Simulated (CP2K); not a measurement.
# CH2BrClO2Si (SMILES O=C(O)[SiH](Cl)Br): IPEA1-xTB

What is the energy difference between two shapes of CH2BrClO2Si at IPEA1-xTB? 

Program for the calculation: CP2K 2026.2.

2 further runs of the same task are left out: 1 that didn't finish, 1 set aside as unsound or not needed.

**1. Starting point**

CH2BrClO2Si: 8 atoms, total charge 0, spin state singlet. As SMILES, `O=C(O)[SiH](Cl)Br`. The shape comes from a force field and isn't a relaxed structure. This is one conformer, not always the lowest.

Bond lengths: O1–C2 1.263 Å, C2–O3 1.335 Å, C2–Si4 1.833 Å, Si4–Cl5 2.061 Å, Si4–Br6 2.244 Å, O3–H7 1.029 Å, Si4–H8 1.516 Å. Angles: O1–C2–O3 118.4°, O1–C2–Si4 123.4°, O3–C2–Si4 118.1°, C2–Si4–Cl5 113.5°, C2–Si4–Br6 112.2°, Cl5–Si4–Br6 108.5°, C2–O3–H7 106.7°, C2–Si4–H8 112.8°, Cl5–Si4–H8 103.8°, Br6–Si4–H8 105.5°.

**2. The energy at IPEA1-xTB**

Input file molecule.pdb:

```
HETATM    1 O    MOL A   1       0.515  -1.676   0.915  1.00  0.00           O
HETATM    2 C    MOL A   1       0.564  -0.545   0.354  1.00  0.00           C
HETATM    3 O    MOL A   1       1.749   0.059   0.245  1.00  0.00           O
HETATM    4 Si   MOL A   1      -0.904   0.297  -0.351  1.00  0.00          SI
HETATM    5 Cl   MOL A   1      -0.746   0.668  -2.372  1.00  0.00          CL
HETATM    6 Br   MOL A   1      -1.354   2.231   0.694  1.00  0.00          BR
HETATM    7 H    MOL A   1       2.438  -0.560   0.693  1.00  0.00           H
HETATM    8 H    MOL A   1      -2.169  -0.531  -0.234  1.00  0.00           H
END
```

Input file job.inp:

```
&GLOBAL
 PROJECT_NAME job
 RUN_TYPE ENERGY
 PRINT_LEVEL MEDIUM
&END

&FORCE_EVAL
 METHOD Quickstep
 &DFT
  CHARGE 0
  MULTIPLICITY 1
  ! Quickstep
  &QS
   METHOD XTB
   EPS_DEFAULT 1.0E-10
   &XTB
    GFN_TYPE TBLITE
    &TBLITE
     METHOD IPEA1
    &END
    CHECK_ATOMIC_CHARGES F
   &END
  &END
  &POISSON
   PERIODIC NONE
   POISSON_SOLVER ANALYTIC
  &END
  ! SCF settings
  &SCF
   SCF_GUESS ATOMIC
   EPS_SCF 1.0E-07
   MAX_SCF 150
   ADDED_MOS 4
   &DIAGONALIZATION
    ALGORITHM STANDARD
   &END
   &MIXING
    METHOD DIRECT_P_MIXING
    ALPHA 0.4
   &END
   &SMEAR ON
    METHOD FERMI_DIRAC
    ELECTRONIC_TEMPERATURE [K] 300
   &END
  &END
  &PRINT
   &MOMENTS
    PERIODIC F
    REFERENCE COM
    MAX_MOMENT 1
   &END
   &MO ON
    ENERGIES T
    OCCUPATION_NUMBERS T
    NDIGITS 6
    &EACH
     QS_SCF 0
    &END
    ADD_LAST NUMERIC
   &END
   &HIRSHFELD OFF
   &END
  &END
 &END
 ! structure
 &SUBSYS
  &CELL
   ABC [angstrom] 14.6 13.9 13.3
   PERIODIC NONE
  &END
  &TOPOLOGY
   COORD_FILE_NAME molecule.pdb
   COORD_FILE_FORMAT PDB
   CONN_FILE_FORMAT OFF
   &CENTER_COORDINATES
   &END
  &END
 &END
&END
```

Started as:

```
$ OMP_NUM_THREADS=1 cp2k.psmp -i job.inp -o job.out
```

Standard output:

```text
CP2K| version string:                                       CP2K version 2026.2
[...]
 GLOBAL| Method name                                                        CP2K
[...]
 GLOBAL| Run type                                                         ENERGY
[...]
                             - Atoms:                                          8
[...]
                             - Spherical basis functions:                     46
[...]
 Number of electrons:                                                         36
[...]
  *** SCF run converged in    21 steps ***
[...]
  Fermi energy:                                                -0.30493817465800
[...]
 TB_DIPOLE| Moment [Debye]         -0.13538569       1.11611027       0.08645522
 TB_DIPOLE| Derivative [a.u.]       0.00000000       0.00000000       0.00000000
[...]
 ENERGY| Total FORCE_EVAL ( QS ) energy [hartree]            -23.302203035945833
[...]
```

Run time: 0.3 s. Hardware: 1 thread of Arm Neoverse V1, shared host.

**3. The distorted shape, same level**

Input file molecule.pdb:

```
HETATM    1 O    MOL A   1       0.530  -1.619   0.921  1.00  0.00           O
HETATM    2 C    MOL A   1       0.524  -0.607   0.327  1.00  0.00           C
HETATM    3 O    MOL A   1       1.725   0.141   0.204  1.00  0.00           O
HETATM    4 Si   MOL A   1      -0.787   0.302  -0.358  1.00  0.00          SI
HETATM    5 Cl   MOL A   1      -0.845   0.648  -2.374  1.00  0.00          CL
HETATM    6 Br   MOL A   1      -1.421   2.270   0.669  1.00  0.00          BR
HETATM    7 H    MOL A   1       2.330  -0.514   0.665  1.00  0.00           H
HETATM    8 H    MOL A   1      -2.203  -0.539  -0.196  1.00  0.00           H
END
```

Input file gas.inp:

```
&GLOBAL
  PROJECT_NAME gas
  RUN_TYPE ENERGY
  PRINT_LEVEL MEDIUM
&END GLOBAL

&FORCE_EVAL
  METHOD QUICKSTEP
  &DFT
    &QS
      METHOD XTB
      EPS_DEFAULT 1.0E-10
      &XTB
        GFN_TYPE TBLITE
        &TBLITE
          METHOD IPEA1
        &END TBLITE
        CHECK_ATOMIC_CHARGES F
      &END XTB
    &END QS
    &POISSON
      PERIODIC NONE
      POISSON_SOLVER ANALYTIC
    &END POISSON
    &SCF
      SCF_GUESS ATOMIC
      EPS_SCF 1.0E-07
      MAX_SCF 150
      ADDED_MOS 4
      &DIAGONALIZATION
        ALGORITHM STANDARD
      &END DIAGONALIZATION
      &MIXING
        METHOD DIRECT_P_MIXING
        ALPHA 0.4
      &END MIXING
      &SMEAR ON
        METHOD FERMI_DIRAC
        ELECTRONIC_TEMPERATURE [K] 300
      &END SMEAR
    &END SCF
    &PRINT
      &MOMENTS
        PERIODIC F
        REFERENCE COM
        MAX_MOMENT 1
      &END MOMENTS
      &MO ON
        ENERGIES T
        OCCUPATION_NUMBERS T
        NDIGITS 6
        &EACH
          QS_SCF 0
        &END EACH
        ADD_LAST NUMERIC
      &END MO
      &HIRSHFELD OFF
      &END HIRSHFELD
    &END PRINT
  &END DFT
  &SUBSYS
    &CELL
      ABC 14.5 13.9 13.3
      PERIODIC NONE
    &END CELL
    &TOPOLOGY
      COORD_FILE_NAME molecule.pdb
      COORD_FILE_FORMAT PDB
      CONN_FILE_FORMAT OFF
      &CENTER_COORDINATES
      &END CENTER_COORDINATES
    &END TOPOLOGY
  &END SUBSYS
&END FORCE_EVAL
```

Started as:

```
$ OMP_NUM_THREADS=1 cp2k.psmp -i gas.inp -o gas.out
```

Standard output:

```text
CP2K| version string:                                       CP2K version 2026.2
[...]
 GLOBAL| Method name                                                        CP2K
[...]
 GLOBAL| Run type                                                         ENERGY
[...]
                             - Atoms:                                          8
[...]
                             - Spherical basis functions:                     46
[...]
 Number of electrons:                                                         36
[...]
  *** SCF run converged in    20 steps ***
[...]
  Fermi energy:                                                -0.31027836206357
[...]
 TB_DIPOLE| Moment [Debye]          0.16254564       0.40374045       0.13053139
 TB_DIPOLE| Derivative [a.u.]       0.00000000       0.00000000       0.00000000
[...]
 ENERGY| Total FORCE_EVAL ( QS ) energy [hartree]            -23.265841058074713
[...]
```

Run time: 0.33 s. Hardware: 1 thread of Arm Neoverse V1, shared host.

**4. Outcome**

Level: IPEA1-xTB.

| quantity | value |
| --- | --- |
| first shape: total energy | -23.30220 Eh |
| first shape: dipole moment (from atomic charges alone) | 1.13 D |
| first shape: HOMO energy | -11.81 eV |
| first shape: LUMO energy | -7.42 eV |
| first shape: HOMO–LUMO gap | 4.39 eV |
| distorted shape: total energy | -23.26584 Eh |
| distorted shape: dipole moment (from atomic charges alone) | 0.45 D |
| distorted shape: HOMO energy | -11.86 eV |
| distorted shape: LUMO energy | -7.57 eV |
| distorted shape: HOMO–LUMO gap | 4.29 eV |
| energy change with the atoms displaced | 0.989 eV |

In words: With the atoms displaced the energy rises by 0.99 eV (95.5 kJ/mol). The first shape isn't relaxed at this level, so the change isn't measured from a minimum. The dipole (first shape) comes from point charges on the atoms alone, without atomic dipoles, so it is partial. The dipole (distorted shape) comes from point charges on the atoms alone, without atomic dipoles, so it is partial.
